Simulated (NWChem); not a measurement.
```csv
,SMILES,formula,geometry optimised at
A,PP,P2H4,PBE0-D3(BJ)/def2-TZVP
B,F[Si]F,"SiF2, singlet",B3LYP/6-31G* (spherical d)
C,[nH]1nccc1,C3H4N2,PBE0/def2-SVP
D,[CH3][AlH][CH3],C2H7Al,PBE-D3(BJ)/def2-SVP
```

### Question
Rank by lowest singlet excitation energy, lowest first, as NWChem gives it at PBE/6-31G*, TDA.

### Answer
D (4.84 eV), B (5.57 eV), A (5.84 eV), C (6.69 eV)
